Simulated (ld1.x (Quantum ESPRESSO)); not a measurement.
# Pseudopotential generation for In: RRKJ, PBE

Aim: build the potential from the settings below, then test how well it stands in for the atom: other configurations, scattering, ghost states and the plane-wave cutoff that it needs.

The numbers are computed with ld1.x (Quantum ESPRESSO) 7.5 (PBE, fully relativistic, spin-unpolarised reference atom).

5 further runs of the same task are left out: 4 that didn't finish, 1 set aside as unsound or not needed.

### 1 Starting point

Typed settings, in words:

```json
{"element": "indium (In, Z = 49)", "type": "norm-conserving RRKJ (Kleinman–Bylander form)", "frozen core": "[Ar] 3d10", "valence charge": "21", "reference configuration": "4s2 4p6 4d10 5s1.75 5p1.25", "partial waves": "4s (bound): rc 1.20 bohr; 4p (bound): rc 1.25 bohr; 4f channel at 0.2 Ry: rc 1.45 bohr; 4d (bound): rc 1.80 bohr", "occupied shells without a wave": "5p, 5s", "local potential": "the d channel", "core correction": "not asked for"}
```

### 2 The generation run

In.in

```
 &input
   title='In', zed=49., rel=2, dft='PBE', iswitch=3,
   config='[Kr] 4d10 4f-2 5s1.75 5p1.25', rel_dist='average',
   nld=7, rlderiv=1.95, eminld=-11.0, emaxld=5.0, deld=0.04
 /
 &inputp
   pseudotype=2, tm=.false., rho0=0.01, lloc=2,
   nlcc=.false.,
   file_pseudopw='In.UPF', file_wfcaegen='ae.wfc', file_wfcncgen='nc.wfc', file_beta='beta', file_chi='chi'
 /
4
4S  1  0   2.00   0.00  1.20  1.20  0.0
4P  2  1   6.00   0.00  1.25  1.25  0.0
4F  4  3  -2.00   0.20  1.45  1.45  0.0
4D  3  2  10.00   0.00  1.80  1.80  0.0
 &test
   configts(1)='4s2 4p6 4d10 5s1.75 5p1.25'
 /
```

Run with:

```bash
$ ld1.x < In.in > In.out
```

What the program wrote to In.out (without the banner and most projector matrices):

```text
     Program LD1 v.7.5
     --------------------------- All-electron run ----------------------------

     In
     dirac relativistic calculation

     atomic number is 49.00
     dft =PBE   lsd =0 sic =0 latt =0  beta=0.20 tr2=1.0E-14
     Exchange-correlation= PBE
                           (   1   4   3   4   0   0   0)
     mesh =1241 r(mesh) = 100.30140 a.u. xmin = -7.00 dx = 0.01250
     1 Ry =  13.60569312 eV, c = 137.03599908

     n l j   nl                  e(Ry)          e(Ha)          e(eV)
     Spin orbit split results
     1 0 0.5 1S 1( 2.00)     -2038.6482     -1019.3241    -27737.2223
     2 0 0.5 2S 1( 2.00)      -305.1837      -152.5918     -4152.2356
     2 1 0.5 2P 1( 2.00)      -284.5933      -142.2967     -3872.0892
     2 1 1.5 2P 1( 4.00)      -269.0941      -134.5471     -3661.2119
     3 0 0.5 3S 1( 2.00)       -57.9400       -28.9700      -788.3143
     3 1 0.5 3P 1( 2.00)       -49.6330       -24.8165      -675.2907
     3 1 1.5 3P 1( 4.00)       -46.8334       -23.4167      -637.2004
     4 0 0.5 4S 1( 2.00)        -8.8206        -4.4103      -120.0100
     4 1 0.5 4P 1( 2.00)        -6.1087        -3.0543       -83.1129
     4 1 1.5 4P 1( 4.00)        -5.6201        -2.8100       -76.4652
     3 2 1.5 3D 1( 4.00)       -32.1465       -16.0732      -437.3753
     3 2 2.5 3D 1( 6.00)       -31.5729       -15.7865      -429.5718
     4 2 1.5 4D 1( 4.00)        -1.4371        -0.7185       -19.5521
     4 2 2.5 4D 1( 6.00)        -1.3738        -0.6869       -18.6915
     5 0 0.5 5S 1( 1.75)        -0.6224        -0.3112        -8.4688
     5 1 0.5 5P 1( 0.42)        -0.2144        -0.1072        -2.9176
     5 1 1.5 5P 1( 0.83)        -0.1917        -0.0958        -2.6078
     Averaged results
     1 0     1S 1( 2.00)     -2038.6482     -1019.3241    -27737.2223
     2 0     2S 1( 2.00)      -305.1837      -152.5918     -4152.2356
     2 1     2P 1( 6.00)      -274.2605      -137.1303     -3731.5043
     3 0     3S 1( 2.00)       -57.9400       -28.9700      -788.3143
     3 1     3P 1( 6.00)       -47.7666       -23.8833      -649.8972
     4 0     4S 1( 2.00)        -8.8206        -4.4103      -120.0100
     4 1     4P 1( 6.00)        -5.7830        -2.8915       -78.6811
     3 2     3D 1(10.00)       -31.8024       -15.9012      -432.6932
     4 2     4D 1(10.00)        -1.3991        -0.6995       -19.0357
     5 0     5S 1( 1.75)        -0.6224        -0.3112        -8.4688
     5 1     5P 1( 1.25)        -0.1993        -0.0996        -2.7111

     final scf error:  7.5E-15 reached in  26 iterations

     Etot =  -11766.330719 Ry,   -5883.165359 Ha, -160089.084945 eV

     Ekin =   12364.000112 Ry,    6182.000056 Ha,  168220.791293 eV
     Encl =  -28552.907427 Ry,  -14276.453714 Ha, -388482.096226 eV
     Eh   =    4742.389001 Ry,    2371.194500 Ha,   64523.489414 eV
     Exc  =    -319.812404 Ry,    -159.906202 Ha,   -4351.269427 eV

     normalization and overlap integrals

     s(1S/1S) =  1.000000  <r> =   0.0297  <r2> =    0.0012  r(max) =   0.0192
     s(2S/2S) =  1.000000  <r> =   0.1281  <r2> =    0.0194  r(max) =   0.1090
     s(2P/2P) =  1.000000  <r> =   0.1085  <r2> =    0.0145  r(max) =   0.0838
     s(2P/2P) =  1.000000  <r> =   0.1137  <r2> =    0.0158  r(max) =   0.0881
     s(3S/3S) =  1.000000  <r> =   0.3483  <r2> =    0.1389  r(max) =   0.3153
     s(3P/3P) =  1.000000  <r> =   0.3394  <r2> =    0.1339  r(max) =   0.3037
     s(3P/3P) =  1.000000  <r> =   0.3505  <r2> =    0.1426  r(max) =   0.3114
     s(4S/4S) =  1.000000  <r> =   0.8481  <r2> =    0.8146  r(max) =   0.7658
     s(4P/4P) =  1.000000  <r> =   0.9013  <r2> =    0.9296  r(max) =   0.7951
     s(4P/4P) =  1.000000  <r> =   0.9316  <r2> =    0.9936  r(max) =   0.8255
     s(3D/3D) =  1.000000  <r> =   0.3223  <r2> =    0.1235  r(max) =   0.2581
     s(3D/3D) =  1.000000  <r> =   0.3258  <r2> =    0.1261  r(max) =   0.2581
     s(4D/4D) =  1.000000  <r> =   1.1716  <r2> =    1.6491  r(max) =   0.9237
     s(4D/4D) =  1.000000  <r> =   1.1885  <r2> =    1.6989  r(max) =   0.9354
     s(5S/5S) =  1.000000  <r> =   2.5968  <r2> =    7.7494  r(max) =   2.1612
     s(5P/5P) =  1.000000  <r> =   3.5637  <r2> =   15.0455  r(max) =   2.7406
     s(5P/5P) =  1.000000  <r> =   3.7453  <r2> =   16.6326  r(max) =   2.8811

     ------------------------ End of All-electron run ------------------------

     --------------------- Generating NC pseudopotential ---------------------

      Generating local pot.: lloc=2, j= 1.50, matching radius rcloc =   1.8000

      Generating local pot.: lloc=2, j= 2.50, matching radius rcloc =   1.8000

     Fully relativistic calculation: |psi|^2

     Wfc 4S LC norm =  0.99948470 SC norm =  0.00051518 missing  0.00000012

     Wfc 4P LC norm =  0.99954466 SC norm =  0.00045521 missing  0.00000013

     Wfc 4P LC norm =  0.99956928 SC norm =  0.00043022 missing  0.00000050

      Wfc   4S  rcut= 1.201  Estimated cut-off energy=       36.89 Ry
      Using 4 Bessel functions for this wfc, rho(0) = 0.010
      This function has    0 nodes for 0 < r <    1.201

      Wfc   4P  rcut= 1.263  Estimated cut-off energy=      114.43 Ry
      This function has    0 nodes for 0 < r <    1.263

      Wfc   4P  rcut= 1.263  Estimated cut-off energy=      114.04 Ry
      This function has    0 nodes for 0 < r <    1.263

      Wfc   4F  rcut= 1.467  Estimated cut-off energy=      131.45 Ry
      This function has    0 nodes for 0 < r <    1.467

      Wfc   4F  rcut= 1.467  Estimated cut-off energy=      131.45 Ry
      This function has    0 nodes for 0 < r <    1.467

     ------------------- End of pseudopotential generation -------------------

     [... the all-electron block is printed once more ...]


     Computing logarithmic derivative in   1.94342
     Computing logarithmic derivative in   1.94342
     Computing the partial wave expansion
     R is outside the sphere for l=    0 j= 0.50
     R is outside the sphere for l=    1 j= 0.50
     R is outside the sphere for l=    1 j= 1.50
       no projector for channel:   2
       no projector for channel:   2
     R is outside the sphere for l=    3 j= 2.50
     R is outside the sphere for l=    3 j= 3.50

     ---------------------- Testing the pseudopotential ----------------------

     In
     dirac relativistic calculation

     atomic number is 49.00   valence charge is 21.00
     dft =PBE   lsd =0 sic =0 latt =0  beta=0.20 tr2=1.0E-14
     mesh =1241 r(mesh) = 100.30140 xmin = -7.00 dx = 0.01250

     n l  j  nl             e AE (Ry)       e PS (Ry)    De AE-PS (Ry)
     1 0 0.5 4S   1( 2.00)       -8.82058       -8.82057       -0.00000
     2 1 0.5 4P   1( 2.00)       -6.10869       -6.10868       -0.00000
     2 1 1.5 4P   1( 4.00)       -5.62009       -5.62009       -0.00000
     3 2 1.5 4D   1( 4.00)       -1.43705       -1.39883       -0.03822  !
     3 2 2.5 4D   1( 6.00)       -1.37380       -1.39883        0.02503  !
     2 0 0.5 5S   1( 1.75)       -0.62245       -0.62074       -0.00170
     3 1 0.5 5P   1( 0.42)       -0.21444       -0.20990       -0.00454
     3 1 1.5 5P   1( 0.83)       -0.19167       -0.18747       -0.00420

     eps = 5.8E-15  iter = 31

     Etot =  -11766.330719 Ry,   -5883.165359 Ha, -160089.084945 eV
     Etotps =  -377.443473 Ry,    -188.721737 Ha,   -5135.380067 eV

     Ekin =     136.309696 Ry,      68.154848 Ha,    1854.587895 eV
     Encl =    -817.248975 Ry,    -408.624488 Ha,  -11119.238762 eV
     Ehrt =     319.710760 Ry,     159.855380 Ha,    4349.886485 eV
     Ecxc =     -32.770569 Ry,     -16.385284 Ha,    -445.866299 eV
     Epseu=      16.555615 Ry,       8.277807 Ha,     225.250614 eV

     ---------------------- End of pseudopotential test ----------------------
```

It took 2.5 s on 1 thread, shared host. This counts the later configuration tests of the new file too.

(Continued in part 2 of 2.)
